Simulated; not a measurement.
# GaFe4: a trial structure relaxed, part 2 of 3

The task: take a trial cell of GaFe4 to zero force and stress.

DFT PBE, scalar-relativistic, plane waves, PAW. The steps go on from the part before.

**4. Final relaxation**

The end of the coarse run is made exact in the group found at a tolerance of 0.06 Å and reduced to its primitive cell.

Contents of input.yaml:

```yaml
crystal:
  lattice:
    - [-2.6993368773, 2.6993368773, 2.6993368773]
    - [2.6993368773, -2.6993368773, 2.6993368773]
    - [2.6993368773, 2.6993368773, -2.6993368773]
  atoms:
    - { symbol: Ga, position: [0.0, 0.0, 0.0] }
    - { symbol: Fe, position: [0.0, 0.5, 0.0], spin: 2.86 }
    - { symbol: Fe, position: [0.5, 0.0, 0.0], spin: 2.86 }
    - { symbol: Fe, position: [0.0, 0.0, 0.5], spin: 2.86 }
    - { symbol: Fe, position: [0.5, 0.5, 0.5], spin: 2.86 }
basis:
  ecutwfc: 420
kpoints:
  mp_grid: { grid: [10, 10, 10] }
hamiltonian:
  xc: pbe
scf:
  occupations: { method: gaussian, width: 0.1 }
output:
  forces: true
  stress: true
  eigenvalues: true
  populations: true
  write_density: true
  write_potential: true
  elf: true
  volumetric_format: npy
magnetization:
  spin_polarized: true
relax:
  adjacent_minimum: "off"
  f_tol: 0.01
  max_steps: 80
  cell: { stress_tol: 0.05 }
```

On the command line:

```sh
dft run input.yaml --threads 4 --pin off --max-ram 8192MiB --backend cpu --events-out ev --progress --plain --runs-dir out
```

What it wrote:

```text
Warning: RAYON_NUM_THREADS=4 ignored (pool sized by the plan → 4); use --threads N
Engine: dft, x86_64-unknown-linux-gnu
Pseudopotentials: kind: paw
Pseudopotential: Ga, paw, valence charge 13, recommended cutoff 420 eV (normal), Ga.paw
Pseudopotential: Fe, paw, valence charge 16, recommended cutoff 420 eV (normal), Fe.paw
Functional definition: PBE
  parameter kappa = 0.804
  parameter beta = 0.06672455060314922
  exchange = pbe_x(kappa = kappa, mu = beta*pi^2/3)
  correlation = pbe_c(beta = beta)
Crystal: 5 atoms, lattice volume = 78.674 Å³
Basis set: ecut = 420 eV, 1505 PW (Γ), exchange–correlation on 64×64×64 points (8 copies of the dense FFT grid, shifted against one another)
Bands: 54, of which v1, the nominal top of the filled ones, is band 39 counted from 1 (38 counted from 0)
Symmetry: 48 space group operations
Space group: Im-3m (ITA 229), of the structure as read, at distance tolerance 4.3e-5 Å
Magnetic group: BNS 229.140 (UNI 1642), of the structure as read, at distance tolerance 4.3e-5 Å
k-points: 47 of 1000
Non-local potential: Ga, projectors of the file, l = 0: 2, l = 1: 2, l = 2: 3, l = 3: 1
Non-local potential: Fe, projectors of the file, l = 0: 3, l = 1: 2, l = 2: 3, l = 3: 1
PAW form: soft (Blöchl's): semilocal exchange-correlation on the pseudo side does not see the compensation charge
PAW one-centre angular grid: Ga, 590 points (default); XC on 64 Gauss nodes
PAW one-centre angular grid: Fe, 590 points (default); XC on 64 Gauss nodes
Initial density: superposition of atomic densities (chi_scale 0.1, normalization cell)
Starting moments: Σ|m| = 11.44 μB on 4 of 5 sites
Initial wavefunctions: pseudopotential atomic-orbital guess
Functional: x = pbe(κ = 0.804, μ = 0.2195149727645171), c = pbe(β = 0.06672455060314922)
iter 1 solved again at ethr=2.19e-3 eV; its pass at ethr=3.10e-3 eV (dr2=1.69e0 eV) is discarded
SCF iter   1: F=—  HF=-21699.306221 eV  |F-HF|=—  |Δ(HF+E_count)|=         —  Δρ=5.29e-2 (↑1.85e-2 ↓5.29e-2)  dr2=1.70e0  dr2_m=5.97e-1  M=11.190 μB ∫|m|=11.507 μB  β_m=0.30  ethr=2.19e-3  ⟨swp⟩=1.3  Hψ=22637  notcnv=0
Mixer restart at iter 1: flushing history
preconditioner: auto → Kerker (q_TF=auto, 2.719 Å⁻¹)  [metal: Δε(μ)=0.026 eV  Ē_g=9.649 eV  σ=0.100 eV  W_gap=0.15  n_scr=18 (ndim 8)  ℏωp=28.1 eV  f_vac=0.000  D(μ)=3.78/eV (n_scr^D=42)]
spin=Collinear: Kerker preconditioning applied to the charge; magnetization (m = ρ↑ − ρ↓) channel mixes plain (no charge-response kernel on spin).
SCF iter   2: F=—  HF=-21699.307130 eV  |F-HF|=—  |Δ(HF+E_count)|=   9.09e-4  Δρ=3.31e-2 (↑1.77e-2 ↓3.31e-2)  dr2=5.43e-1  dr2_m=3.56e-1  M=11.097 μB ∫|m|=11.482 μB  β_m=0.52  ethr=2.19e-3  ⟨swp⟩=2.0  Hψ=6487  notcnv=0
SCF iter   3: F=—  HF=-21700.557195 eV  |F-HF|=—  |Δ(HF+E_count)|=    1.25e0  Δρ=1.38e-2 (↑6.61e-3 ↓1.38e-2)  dr2=1.84e-1  dr2_m=3.94e-2  M=10.806 μB ∫|m|=11.349 μB  β_m=0.63  ethr=7.05e-4  ⟨swp⟩=3.1  Hψ=9617  notcnv=0  defer=416
SCF iter   4: F=—  HF=-21700.935637 eV  |F-HF|=—  |Δ(HF+E_count)|=         —  Δρ=9.67e-3 (↑3.85e-3 ↓9.67e-3)  dr2=1.44e-1  dr2_m=9.98e-3  M=10.590 μB ∫|m|=11.217 μB  β_m=0.63  ethr=2.39e-4  ⟨swp⟩=2.1  Hψ=6781  notcnv=0  defer=506
Mixer restart at iter 4: flushing history
SCF iter   5: F=—  HF=-21700.960598 eV  |F-HF|=—  |Δ(HF+E_count)|=   2.50e-2  Δρ=4.24e-3 (↑4.24e-3 ↓3.72e-3)  dr2=2.81e-2  dr2_m=4.60e-3  M=10.568 μB ∫|m|=11.201 μB  β_m=0.74  ethr=1.87e-4  ⟨swp⟩=2.0  Hψ=7357  notcnv=0  defer=506
SCF iter   6: F=—  HF=-21700.955049 eV  |F-HF|=—  |Δ(HF+E_count)|=   5.55e-3  Δρ=2.88e-3 (↑2.24e-3 ↓2.88e-3)  dr2=2.52e-2  dr2_m=1.72e-4  M=10.556 μB ∫|m|=11.200 μB  β_m=0.73  ethr=3.64e-5  ⟨swp⟩=2.4  Hψ=9504  notcnv=0  defer=519
SCF iter   7: F=—  HF=-21700.949561 eV  |F-HF|=—  |Δ(HF+E_count)|=   5.49e-3  Δρ=1.36e-3 (↑1.13e-3 ↓1.36e-3)  dr2=3.00e-3  dr2_m=5.99e-5  M=10.551 μB ∫|m|=11.197 μB  β_m=0.86  ethr=3.27e-5  ⟨swp⟩=2.0  Hψ=7610  notcnv=0  defer=506
SCF iter   8: F=—  HF=-21700.950610 eV  |F-HF|=—  |Δ(HF+E_count)|=   1.05e-3  Δρ=2.92e-4 (↑2.66e-4 ↓2.92e-4)  dr2=2.33e-4  dr2_m=1.67e-6  M=10.556 μB ∫|m|=11.203 μB  β_m=0.76  ethr=3.90e-6  ⟨swp⟩=2.0  Hψ=7285  notcnv=0  defer=514
SCF iter   9: F=—  HF=-21700.950479 eV  |F-HF|=—  |Δ(HF+E_count)|=   1.31e-4  Δρ=2.70e-4 (↑2.70e-4 ↓2.20e-4)  dr2=1.51e-4  dr2_m=1.63e-6  M=10.556 μB ∫|m|=11.204 μB  β_m=0.73  ethr=3.03e-7  ⟨swp⟩=2.8  Hψ=7831  notcnv=0  defer=518
SCF iter  10: F=—  HF=-21700.950485 eV  |F-HF|=—  |Δ(HF+E_count)|=   6.35e-6  Δρ=1.14e-4 (↑1.14e-4 ↓6.88e-5)  dr2=1.90e-5  dr2_m=6.57e-7  M=10.555 μB ∫|m|=11.203 μB  β_m=0.86  ethr=1.96e-7  ⟨swp⟩=2.0  Hψ=7079  notcnv=0  defer=515
SCF iter  11: F=—  HF=-21700.950487 eV  |F-HF|=—  |Δ(HF+E_count)|=   2.08e-6  Δρ=1.29e-5 (↑1.05e-5 ↓1.29e-5)  dr2=2.73e-7  dr2_m=7.81e-9  M=10.555 μB ∫|m|=11.203 μB  β_m=0.93  ethr=2.47e-8  ⟨swp⟩=2.0  Hψ=6495  notcnv=0  defer=515
SCF iter  12: F=—  HF=-21700.950488 eV  |F-HF|=—  |Δ(HF+E_count)|=   2.74e-7  Δρ=4.40e-6 (↑4.40e-6 ↓4.17e-6)  dr2=5.21e-8  dr2_m=2.28e-10  M=10.555 μB ∫|m|=11.203 μB  β_m=0.97  ethr=3.54e-10  ⟨swp⟩=2.0  Hψ=6992  notcnv=0  defer=515
SCF iter  13: F=-21700.950488 eV  HF=-21700.950488 eV  |F-HF|=1.39e-9  |Δ(HF+E_count)|=   1.89e-8  Δρ=1.15e-6 (↑1.15e-6 ↓9.93e-7)  dr2=2.98e-9  dr2_m=4.35e-11  M=10.555 μB ∫|m|=11.203 μB  ethr=6.77e-11  ⟨swp⟩=11.1  Hψ=33046  notcnv=0
SCF 1 converged in 13 iterations: F = -21700.950488 eV  dr2 = 2.98e-9
relax step   1: F+E_penalty+E_count = -21700.95048752 eV  Δ(F+E_penalty+E_count) = +0.000e0 eV  max|allowed force component| = 2.609e-29 eV/Å  Δτ_max = 0.0000 Å  P = +0.046 GPa  Ω = 78.674 Å³  (13 SCF iters, dr2 threshold 1.00e-7 eV, accepted)
Initial density: handed on by an earlier stage of this run
Starting moments: Σ|m| = 11.44 μB on 4 of 5 sites; this step starts from the density that it was given
Initial wavefunctions: pseudopotential atomic-orbital guess (no wavefunctions were taken with the density)
iter 1 solved again at ethr=3.66e-8 eV; its pass at ethr=3.10e-3 eV (dr2=2.82e-5 eV) is discarded
SCF iter   1: F=—  HF=-21700.950488 eV  |F-HF|=—  |Δ(HF+E_count)|=         —  Δρ=1.27e-6 (↑1.27e-6 ↓7.01e-7)  dr2=2.94e-9  dr2_m=1.51e-10  M=10.555 μB ∫|m|=11.203 μB  β_m=0.65  ethr=3.66e-8  ⟨swp⟩=3.4  Hψ=31883  notcnv=0
eigensolver tolerance schedule: the retry pair's looser diagonalisation over-reported the residual by 9601.52 of it (diagonalisation noise at 0.13 of the residual, at the tolerance the schedule requests for it); recorded, not acted on — ethr = c·dr2/N_el stays at c = 1.0e-1
preconditioner: auto → Kerker (q_TF=auto, 2.132 Å⁻¹)  [metal: Δε(μ)=0.001 eV  Ē_g=9.936 eV  σ=0.100 eV  W_gap=0.01  n_scr=12 (ndim 8)  ℏωp=28.1 eV  f_vac=0.000  D(μ)=2.41/eV (n_scr^D=18)]
spin=Collinear: Kerker preconditioning applied to the charge; magnetization (m = ρ↑ − ρ↓) channel mixes plain (no charge-response kernel on spin).
SCF iter   2: F=—  HF=-21700.950488 eV  |F-HF|=—  |Δ(HF+E_count)|=   7.31e-7  Δρ=7.07e-7 (↑7.07e-7 ↓5.69e-7)  dr2=5.63e-10  dr2_m=7.99e-11  M=10.555 μB ∫|m|=11.203 μB  β_m=0.41  ethr=3.81e-12  ⟨swp⟩=3.1  Hψ=12223  notcnv=0
SCF iter   3: F=—  HF=-21700.950488 eV  |F-HF|=—  |Δ(HF+E_count)|=  1.82e-11  Δρ=4.20e-7 (↑2.86e-7 ↓4.20e-7)  dr2=2.26e-10  dr2_m=2.42e-11  M=10.555 μB ∫|m|=11.203 μB  β_m=0.71  ethr=1.00e-12  ⟨swp⟩=2.0  Hψ=7269  notcnv=0
SCF iter   4: F=—  HF=-21700.950488 eV  |F-HF|=—  |Δ(HF+E_count)|=  2.62e-10  Δρ=1.63e-7 (↑1.30e-7 ↓1.63e-7)  dr2=4.36e-11  dr2_m=7.37e-13  M=10.555 μB ∫|m|=11.203 μB  β_m=0.72  ethr=1.00e-12  ⟨swp⟩=1.5  Hψ=5318  notcnv=0
SCF iter   5: F=—  HF=-21700.950488 eV  |F-HF|=—  |Δ(HF+E_count)|=  4.37e-11  Δρ=2.03e-7 (↑1.02e-7 ↓2.03e-7)  dr2=5.46e-11  dr2_m=2.44e-12  M=10.555 μB ∫|m|=11.203 μB  β_m=0.86  ethr=1.00e-12  ⟨swp⟩=1.0  Hψ=5076  notcnv=0
SCF iter   6: F=-21700.950488 eV  HF=-21700.950488 eV  |F-HF|=1.09e-11  |Δ(HF+E_count)|=  7.28e-12  Δρ=5.83e-8 (↑3.62e-8 ↓5.83e-8)  dr2=4.37e-12  dr2_m=5.92e-13  M=10.555 μB ∫|m|=11.203 μB  ethr=1.00e-12  ⟨swp⟩=4.2  Hψ=20787  notcnv=0
SCF 2 converged in 6 iterations: F = -21700.950488 eV  dr2 = 4.37e-12
relax step   2: F+E_penalty+E_count = -21700.95048752 eV  Δ(F+E_penalty+E_count) = -1.724e-9 eV  max|allowed force component| = 2.534e-29 eV/Å  Δτ_max = 0.0000 Å  P = +0.046 GPa  Ω = 78.674 Å³  stress off target by 4.61e-2 GPa  SCF on the basis re-selected at this cell (its energy is not comparable with the rows above)  (6 SCF iters)
basis re-selected at this cell: Δ(F+E_penalty+E_count) = -1.724e-9 eV, ΔP = -0.000 GPa vs the last step (what re-selecting the basis moved, of the pressure what is left beyond the Pulay correction that the steps carried, after the strain that the cell walked since its last selection, with what the two solves' SCF thresholds leave and, on support functions, any second-order correction that the steps lacked; it is no measure of the basis error at this ecutwfc). This SCF's stress stands 4.61e-2 GPa from its target on what of the cell is left free (relax.cell.stress_tol is 5.00e-2 GPa) and its largest allowed force component is 2.53e-29 eV/Å (relax.f_tol is 1.00e-2 eV/Å): within both
SCF converged after 6 iterations
Magnetization: 10.5548 μB (43.7774 up, 33.2226 down)
Absolute magnetization: 11.1974 μB (∫|ρ↑−ρ↓|, with the PAW one-centre terms)
Spin contamination: 0.2467 ħ² per cell (⟨S²⟩ above its minimum at these occupations)
Per-site moments (μB) at R_I (Å): [(-0.08164881755974611, 0.9642989025095078), (2.613589077863932, 0.9642989025095078), (2.613589077863928, 0.9642989025095078), (2.613589077863929, 0.9642989025095078), (2.613589077863929, 0.9642989025095078)]
Free energy (F): -21700.950488 eV
Harris-Foulkes:  -21700.950488 eV  (|F-HF|=1.09e-11)
Internal energy: -21700.938413 eV  (E = F + TS)
E sigma→0 (E₀):  -21700.944450 eV
Entropy (-TS):   -0.012075 eV (-2.415 meV/atom)
Fermi energy:    12.357893 eV
--- Per-component energies (eV) ---
  E_band       = -1249.868129
  E_kinetic    = 1504.899307
  E_local      = -12336.654816  (includes V_loc(G=0)·N_el)
  E_nonlocal   = 1315.478135
  E_hartree    = 5269.206976
  E_xc         = -534.202811
  E_vxc        = -656.151313  (∫ρ·V_xc dr)
  E_paw        = -7460.209704  (= ΣΔE_a)
  E_vpaw       = -1615.856939  (= ΣTr[D̂ρ^β])
  E_aug_tail   = 0.003474  (compensation charges beyond the density's cutoff)
  E_ewald      = -9459.458974
  E_smearing   = -0.012075  (= −TS)
  E_closure    = -0.000000  (closes the sum)
  Σ components = -21700.950488   (vs F -21700.950488, Δ=0.00e0)
--- Forces (eV/Å), atoms counted from 1 ---
  atom   1  Ga    -0.00000000     0.00000000    -0.00000000
  atom   2  Fe     0.00000000    -0.00000000    -0.00000000
  atom   3  Fe     0.00000000    -0.00000000    -0.00000000
  atom   4  Fe     0.00000000     0.00000000    -0.00000000
  atom   5  Fe     0.00000000    -0.00000000     0.00000000
  max |Σ_I F_I| component: 9.95e-29 eV/Å
--- Stress (GPa, compression-positive) ---
        0.046114      -0.000000       0.000000
        0.000000       0.046114       0.000000
        0.000000       0.000000       0.046114
  P = ⅓ Tr σ = 0.0461 GPa (0.461 kbar)
--- Band table (eV; the first three rows and the last of 94) ---
  k-point 0 ↑: bands = ["-76.1009", "-76.0806", "-76.0806", "-76.0806", "-42.2014", "-42.2014", "-42.2014", "-42.1886", "-42.1886", "-42.1886", "-42.0972", "-42.0972", "-42.0972", "-42.0914", "-42.0914", "-42.0611", "-2.2249", "-2.2249", "-2.2249", "-2.0796", "-2.0796", "2.9053", "7.7774", "8.4055", "8.4055", "9.0629", "9.0629", "9.4558", "9.4558", "9.4558", "10.2056", "10.2056", "10.2056", "10.2372", "10.2372", "10.2372", "10.7468", "10.7468", "10.7468", "11.7635", "11.7635", "11.7635", "12.0378", "12.0378", "12.0378", "15.7069", "15.7069", "15.7069", "17.1634", "18.5867", "18.5867", "18.5867", "20.4296", "20.4296"]
  k-point 1 ↑: bands = ["-76.1004", "-76.0811", "-76.0806", "-76.0806", "-42.2005", "-42.2004", "-42.1987", "-42.1875", "-42.1873", "-42.1858", "-42.0996", "-42.0995", "-42.0967", "-42.0940", "-42.0926", "-42.0631", "-2.2243", "-2.2211", "-2.2176", "-2.0784", "-2.0782", "2.9956", "7.8237", "8.4210", "8.4384", "9.0814", "9.0939", "9.3802", "9.4296", "9.4958", "10.1012", "10.1126", "10.1316", "10.1899", "10.2214", "10.2388", "10.6878", "10.7065", "10.7330", "11.4214", "11.5021", "11.6844", "11.9038", "12.3858", "12.4402", "15.2331", "15.5450", "15.7866", "17.4265", "18.7961", "19.0098", "19.0647", "20.6510", "20.8753"]
  k-point 2 ↑: bands = ["-76.0989", "-76.0826", "-76.0807", "-76.0807", "-42.1986", "-42.1984", "-42.1908", "-42.1833", "-42.1828", "-42.1777", "-42.1067", "-42.1060", "-42.1018", "-42.0966", "-42.0953", "-42.0686", "-2.2226", "-2.2114", "-2.1984", "-2.0752", "-2.0745", "3.2570", "7.9297", "8.4644", "8.5032", "9.1045", "9.1646", "9.1880", "9.2504", "9.6125", "9.8555", "9.9452", "9.9594", "10.1239", "10.2335", "10.2728", "10.5435", "10.6290", "10.6932", "11.0013", "11.2650", "11.4680", "11.5396", "12.7853", "12.9290", "14.5358", "15.2515", "16.0556", "18.0386", "19.4322", "19.7615", "20.0561", "21.2839", "22.2764"]
  k-point 46 ↓: bands = ["-73.0359", "-73.0359", "-73.0359", "-73.0137", "-39.3838", "-39.2932", "-39.2932", "-39.2932", "-39.1504", "-39.1504", "-39.0775", "-39.0775", "-39.0775", "-39.0199", "-39.0199", "-39.0199", "-2.1507", "-2.1507", "-2.1507", "-2.0922", "-2.0922", "5.6595", "8.0238", "8.0238", "8.0238", "11.0561", "11.0561", "11.0561", "11.1449", "11.1449", "11.1449", "11.4576", "11.4576", "12.7981", "12.7981", "12.7981", "13.2722", "13.2722", "13.2722", "13.5651", "14.0253", "14.0253", "14.2269", "14.2269", "15.2108", "15.2108", "15.2108", "19.8762", "19.8762", "19.8762", "21.5580", "23.3744", "23.3744", "23.3744"]
--- Relaxed structure (1 steps of the walk, 1 accepted, 1 SCFs on fresh bases) ---
  F+E_penalty+E_count = -21700.95048752 eV   max|allowed force component| = 2.534e-29 eV/Å   (the final SCF, on the basis selected at the relaxed cell)
  cell:  # Å, volume = 78.6740 Å³
    - [-2.6993368773, 2.6993368773, 2.6993368773]
    - [2.6993368773, -2.6993368773, 2.6993368773]
    - [2.6993368773, 2.6993368773, -2.6993368773]
  atoms:
    - { symbol: Ga, position: [0.0, 0.0, 0.0] }
    - { symbol: Fe, position: [0.0, 0.5, 0.0] }
    - { symbol: Fe, position: [0.5, 0.0, 0.0] }
    - { symbol: Fe, position: [0.0, 0.0, 0.5] }
    - { symbol: Fe, position: [0.5, 0.5, 0.5] }
--- Löwdin populations: 5 sites ---
  site symbol       q [e]    m [muB]
     0     Ga     14.2641    -0.2242
     1     Fe     15.4827     2.7377
     2     Fe     15.4827     2.7377
     3     Fe     15.4827     2.7377
     4     Fe     15.4827     2.7377
  spilling = 0.010457 (of n_electrons = 77.000000)
```

Run time: 24 s. Hardware: 4 threads of Intel Xeon at 2.70GHz, shared host; peak memory 0.69 GiB.

The steps of the relaxation:

```
step  energy from step 1 (eV/cell)  largest force component (eV/Å)  pressure (GPa)  volume (Å³)
   1                        0.0000                          0.0000            0.05        78.67
   2                        0.0000                          0.0000            0.05        78.67
```

Step 1 is the start. Step 2 repeats the geometry before it on a plane-wave basis chosen anew for that cell, so its energy need not be comparable with the rows above.

Lengths and angles in the start's conventional setting:

|  | before | after | change |
| --- | --- | --- | --- |
| a (Å) | 5.399 | 5.399 | 0.0 % |
| b (Å) | 5.399 | 5.399 | 0.0 % |
| c (Å) | 5.399 | 5.399 | 0.0 % |
| volume (Å³/atom) | 15.73 | 15.73 | 0.0 % |
| shortest distance (Å) | 2.338 | 2.338 | 0.0 % |
| space group (0.01 Å) | Im-3m | Im-3m | same |

Forces and stress were held to the start's 48 operations: a distortion of lower symmetry was not tested.

Per atom:

```
atom  moment in the atom's sphere (μB)  Löwdin electrons
 Ga1                             -0.08             14.26
 Fe2                              2.61             15.48
 Fe3                              2.61             15.48
 Fe4                              2.61             15.48
 Fe5                              2.61             15.48
```

The Löwdin counts miss 0.81 of the 77 electrons, which the atomic orbitals do not span, so they are no charges.

The maps below are laid out on this run's own conventional cell (a, b, c = 5.399, 5.399, 5.399 Å).

Density in a lattice plane of the grid's cell (edges 5.40 and 5.40 Å, at 0.250 of the third edge), which holds Fe.

Values in e/Å³, 12 rows by 12 columns:
```
 0.22  0.25  0.44  0.78  0.40  0.17  0.12  0.17  0.40  0.78  0.44  0.25
 0.26  0.44  3.62 10.87  3.62  0.40  0.20  0.40  3.64 10.88  3.59  0.44
 0.27  0.78 10.88 35.72 10.88  0.78  0.27  0.78 10.88 35.72 10.88  0.78
 0.20  0.40  3.62 10.87  3.62  0.44  0.26  0.44  3.59 10.88  3.64  0.40
 0.12  0.17  0.40  0.78  0.44  0.25  0.22  0.25  0.44  0.78  0.40  0.17
 0.10  0.12  0.20  0.27  0.26  0.22  0.21  0.22  0.26  0.27  0.20  0.12
 0.12  0.17  0.40  0.78  0.44  0.25  0.22  0.25  0.44  0.78  0.40  0.17
 0.20  0.40  3.64 10.87  3.59  0.44  0.26  0.44  3.62 10.88  3.62  0.40
 0.27  0.78 10.87 35.75 10.87  0.78  0.27  0.78 10.87 35.72 10.87  0.78
 0.26  0.44  3.59 10.87  3.64  0.40  0.20  0.40  3.62 10.88  3.62  0.44
 0.22  0.25  0.44  0.78  0.40  0.17  0.12  0.17  0.40  0.78  0.44  0.25
 0.21  0.22  0.26  0.27  0.20  0.12  0.10  0.12  0.20  0.27  0.26  0.22
```
Columns run along the first of these edges and rows up along the second, over one cell in 12 and 12 even steps from the bottom left corner. Atoms in the plane (fractional): Fe at (0.75, 0.75), Fe at (0.75, 0.25), Fe at (0.25, 0.75), Fe at (0.25, 0.25).

ELF in the same plane.

Values, 12 rows by 12 columns:
```
0.42 0.29 0.19 0.26 0.18 0.20 0.29 0.20 0.18 0.26 0.19 0.29
0.39 0.19 0.39 0.64 0.41 0.18 0.33 0.18 0.41 0.64 0.39 0.19
0.37 0.26 0.64 0.89 0.64 0.26 0.37 0.26 0.64 0.89 0.64 0.26
0.33 0.18 0.41 0.64 0.39 0.19 0.39 0.19 0.39 0.64 0.41 0.18
0.29 0.20 0.18 0.26 0.19 0.29 0.42 0.29 0.19 0.26 0.18 0.20
0.30 0.29 0.33 0.37 0.39 0.42 0.44 0.42 0.39 0.37 0.33 0.29
0.29 0.20 0.18 0.26 0.19 0.29 0.42 0.29 0.19 0.26 0.18 0.20
0.33 0.18 0.41 0.64 0.39 0.19 0.39 0.19 0.39 0.64 0.41 0.18
0.37 0.26 0.64 0.89 0.64 0.26 0.37 0.26 0.64 0.89 0.64 0.26
0.39 0.19 0.39 0.64 0.41 0.18 0.33 0.18 0.41 0.64 0.39 0.19
0.42 0.29 0.19 0.26 0.18 0.20 0.29 0.20 0.18 0.26 0.19 0.29
0.44 0.42 0.39 0.37 0.33 0.29 0.30 0.29 0.33 0.37 0.39 0.42
```
Columns run along the first of these edges and rows up along the second, over one cell in 12 and 12 even steps from the bottom left corner. Atoms in the plane (fractional): Fe at (0.75, 0.75), Fe at (0.75, 0.25), Fe at (0.25, 0.75), Fe at (0.25, 0.25).

Both are smooth fields of the valence electrons: close to the nuclei they are not physical.

Spin density (up less down) in a lattice plane of the grid's cell (edges 5.40 and 5.40 Å, at 0.250 of the third edge), which holds Fe.

Ten even steps from ' ' (-0.02 e/Å³) to '@' (6.85 e/Å³):
```
                                                
                                                
          ......                  ......        
        ..==++==..              ..==++==..      
        ::**@@**::              ::**@@**::      
        ..==++==..              ..==++==..      
          ......                  ......        
                                                
                                                
                                                
                                                
                                                
          ......                  ......        
        ..==++==..              ..==++==..      
        ::**@@**::              ::**@@**::      
        ..==++==..              ..==++==..      
          ......                  ......        
                                                
                                                
                                                
```
Columns run along the first of these edges and rows up along the second, over one cell in 24 and 20 even steps from the bottom left corner. Atoms in the plane (fractional): Fe at (0.75, 0.75), Fe at (0.75, 0.25), Fe at (0.25, 0.75), Fe at (0.25, 0.25).

Outside the cores ELF peaks at 0.45 between the atoms, 1.4 Å from Ga.

(Part 2 of 3 ends here.)
